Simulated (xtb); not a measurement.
# CH4BF2O− (SMILES [BH3-]OC(F)F) at 3 levels

Wanted: a comparison of 3 runs (GFN2-xTB, GFN0-xTB, GFN1-xTB) of CH4BF2O−. 

The results are computed with xtb 6.7.1.

1 further run of the same task is left out (set aside as unsound or not needed).

**1. The molecule**

CH4BF2O− has 9 atoms, charge -1, and is taken as a singlet. As SMILES, `[BH3-]OC(F)F`. The C3–H9 distance was set to 2.443 Å, away from the relaxed value. At this shape a bond of the SMILES string is far longer than usual.

Bond lengths: B1–O2 1.577 Å, O2–C3 1.264 Å, C3–F4 1.420 Å, C3–F5 1.408 Å, B1–H6 1.214 Å, B1–H7 1.197 Å, B1–H8 1.208 Å. Angles: B1–O2–C3 115.7°, O2–C3–F4 114.6°, O2–C3–F5 112.6°, F4–C3–F5 99.5°, O2–B1–H6 107.7°, O2–B1–H7 105.0°, O2–B1–H8 108.5°, H6–B1–H7 112.1°, H6–B1–H8 110.9°, H7–B1–H8 112.3°.

**2. Energy and forces at GFN2-xTB (run 1)**

Input file .CHRG:

```
-1
```

Input file .UHF:

```
0
```

Input file coord:

```
$coord
     -0.445349866064     -2.337152799701     -2.417282856564  b
      2.460406406728     -2.554357920466     -1.793729927221  o
      3.189897382617     -1.400528943292      0.165934961277  c
      3.725464663597     -2.988257935941      2.262831760946  f
      5.576545888974     -0.264387802644     -0.145189547881  f
     -1.028746115259     -0.123962254323     -2.253424704297  h
     -0.652671719197     -3.118252196054     -4.529543129625  h
     -1.607607021754     -3.599017419420     -0.909886121472  h
      0.503649806735      1.915634269794      1.928635585532  h
$end
```

Launch:

```sh
$ xtb coord --gfn 2 --json --grad | tee coord.out
```

Output:

```text
* xtb version 6.7.1
[...]
          :  # basis functions                  24          :
[...]
          :  # electrons                        32          :
[...]
          :  Hamiltonian                  GFN2-xTB          :
[...]
          :  net charge                         -1          :
          :  unpaired electrons                  0          :
[...]
   *** convergence criteria satisfied after 14 iterations ***
[...]
         ::                     SUMMARY                     ::
         :::::::::::::::::::::::::::::::::::::::::::::::::::::
         :: total energy             -19.086629041647 Eh    ::
         :: gradient norm              0.076766625591 Eh/a0 ::
         :: HOMO-LUMO gap              1.373543069279 eV    ::
         ::.................................................::
         :: SCC energy               -19.149666359958 Eh    ::
         :: -> isotropic ES            0.168611806027 Eh    ::
         :: -> anisotropic ES          0.003834450074 Eh    ::
         :: -> anisotropic XC         -0.008070180466 Eh    ::
         :: -> dispersion             -0.006483319769 Eh    ::
         :: repulsion energy           0.063037318311 Eh    ::
         :: add. restraining           0.000000000000 Eh    ::
         :: total charge              -1.000000000000 e     ::
         :::::::::::::::::::::::::::::::::::::::::::::::::::::
[...]
        16        2.0000           -0.2154991              -5.8640 (HOMO)
        17                         -0.1650223              -4.4905 (LUMO)
[...]
          | TOTAL ENERGY              -19.086629041647 Eh   |
          | GRADIENT NORM               0.076766625591 Eh/α |
          | HOMO-LUMO GAP               1.373543069279 eV   |
           -------------------------------------------------
[...]
```

Standard error:

```text
normal termination of xtb
```

It took 0.047 s on 1 thread of AMD EPYC 7R13 (Zen 3), shared host.

**3. Energy and gradient at GFN0-xTB (run 2)**

.CHRG is that of step 2.

.UHF is that of step 2.

Input file start.xyz:

```xyz
9
start
B     -0.23566900    -1.23676800    -1.27917100
O      1.30199100    -1.35170800    -0.94920100
C      1.68802100    -0.74112800     0.08780900
F      1.97143100    -1.58131800     1.19743900
F      2.95098100    -0.13990800    -0.07683100
H     -0.54438900    -0.06559800    -1.19246100
H     -0.34537900    -1.65010800    -2.39693100
H     -0.85070900    -1.90451800    -0.48149100
H      0.26652000     1.01371000     1.02059000
```

Launch:

```sh
$ xtb start.xyz --grad --json --gfn 0 > xtb.out
```

Output:

```text
* xtb version 6.7.1
[...]
          :  # basis functions                  28          :
[...]
          :  # electrons                        32          :
[...]
 Zeroth order Hamiltonian       ...        0 min,  0.000 sec ( 13.750%)
[...]
         ::                     SUMMARY                     ::
         :::::::::::::::::::::::::::::::::::::::::::::::::::::
         :: total energy             -18.050561628479 Eh    ::
         :: gradient norm              0.180396792668 Eh/a0 ::
         :: HOMO-LUMO gap              2.537306394873 eV    ::
         ::.................................................::
         :: H0 energy                -16.859316385423 Eh    ::
         :: repulsion energy           0.073162194755 Eh    ::
         :: electrostat energy        -1.219205288247 Eh    ::
         :: -> Gsolv                   0.000000000000 Eh    ::
         ::    -> Gsasa                0.000000000000 Eh    ::
         ::    -> Gshift               0.000000000000 Eh    ::
         :: dispersion energy         -0.002232890587 Eh    ::
         :: short-range corr.         -0.042969258976 Eh    ::
         :: add. restraining           0.000000000000 Eh    ::
         :: total charge              -1.000000000000 e     ::
         :::::::::::::::::::::::::::::::::::::::::::::::::::::
[...]
        16        2.0000           -0.4188454             -11.3974 (HOMO)
        17                         -0.3256011              -8.8601 (LUMO)
[...]
          | TOTAL ENERGY              -18.050561628479 Eh   |
          | GRADIENT NORM               0.180396792668 Eh/α |
          | HOMO-LUMO GAP               2.537306394873 eV   |
           -------------------------------------------------
[...]
```

Standard error:

```text
normal termination of xtb
```

Run time: 0.043 s. Hardware: 1 thread of AMD EPYC 7R13 (Zen 3), shared host.

**4. Energy and gradient at GFN1-xTB (run 3)**

Input file start.xyz:

```xyz
9

B     -0.235669    -1.236768    -1.279171
O      1.301991    -1.351708    -0.949201
C      1.688021    -0.741128     0.087809
F      1.971431    -1.581318     1.197439
F      2.950981    -0.139908    -0.076831
H     -0.544389    -0.065598    -1.192461
H     -0.345379    -1.650108    -2.396931
H     -0.850709    -1.904518    -0.481491
H      0.266520     1.013710     1.020590
```

Launch:

```sh
$ xtb start.xyz --gfn 1 --grad -c -1 --uhf 0 -P 1 | tee xtb.out
```

Output:

```text
* xtb version 6.7.1
[...]
          :  # basis functions                  28          :
[...]
          :  # electrons                        32          :
[...]
          :  Hamiltonian                  GFN1-xTB          :
[...]
          :  net charge                         -1          :
          :  unpaired electrons                  0          :
[...]
   *** convergence criteria satisfied after 12 iterations ***
[...]
         ::                     SUMMARY                     ::
         :::::::::::::::::::::::::::::::::::::::::::::::::::::
         :: total energy             -20.748715706596 Eh    ::
         :: gradient norm              0.068404075277 Eh/a0 ::
         :: HOMO-LUMO gap              1.543201590683 eV    ::
         ::.................................................::
         :: SCC energy               -20.816533953801 Eh    ::
         :: -> electrostatic           0.171141181502 Eh    ::
         :: repulsion energy           0.069909564111 Eh    ::
         :: dispersion energy         -0.002091316906 Eh    ::
         :: halogen bond corr.         0.000000000000 Eh    ::
         :: add. restraining           0.000000000000 Eh    ::
         :: total charge              -1.000000000000 e     ::
         :::::::::::::::::::::::::::::::::::::::::::::::::::::
[...]
        16        2.0000           -0.2256786              -6.1410 (HOMO)
        17                         -0.1689670              -4.5978 (LUMO)
[...]
          | TOTAL ENERGY              -20.748715706596 Eh   |
          | GRADIENT NORM               0.068404075277 Eh/α |
          | HOMO-LUMO GAP               1.543201590683 eV   |
           -------------------------------------------------
[...]
```

Standard error:

```text
normal termination of xtb
```

Run time: 0.052 s. Hardware: 1 thread of AMD EPYC 7R13 (Zen 3), shared host.

**5. All runs side by side**

```
run     level  energy (Eh)  HOMO energy (eV)  LUMO energy (eV)  HOMO–LUMO gap (eV)  wall time
  1  GFN2-xTB   -19.086629             -5.86             -4.49                1.37    0.047 s
  2  GFN0-xTB   -18.050562            -11.40             -8.86                2.54    0.043 s
  3  GFN1-xTB   -20.748716             -6.14             -4.60                1.54    0.052 s
```

**6. Summary of results**

| quantity | value |
| --- | --- |
| run 3: total energy | -20.74872 Eh |
| run 3: HOMO energy | -6.14 eV |
| run 3: LUMO energy | -4.60 eV |
| run 3: HOMO–LUMO gap | 1.54 eV |
| run 3: dispersion energy | -5.49 kJ/mol |
| run 3: largest force on an atom | 2.037 eV/Å |

The HOMO–LUMO gap runs from 1.37 eV (GFN2-xTB) to 2.54 eV (GFN0-xTB). Force-field and semi-empirical energies have zeros of their own, so their totals don't compare. All runs together took 0.14 s, the longest 0.052 s.
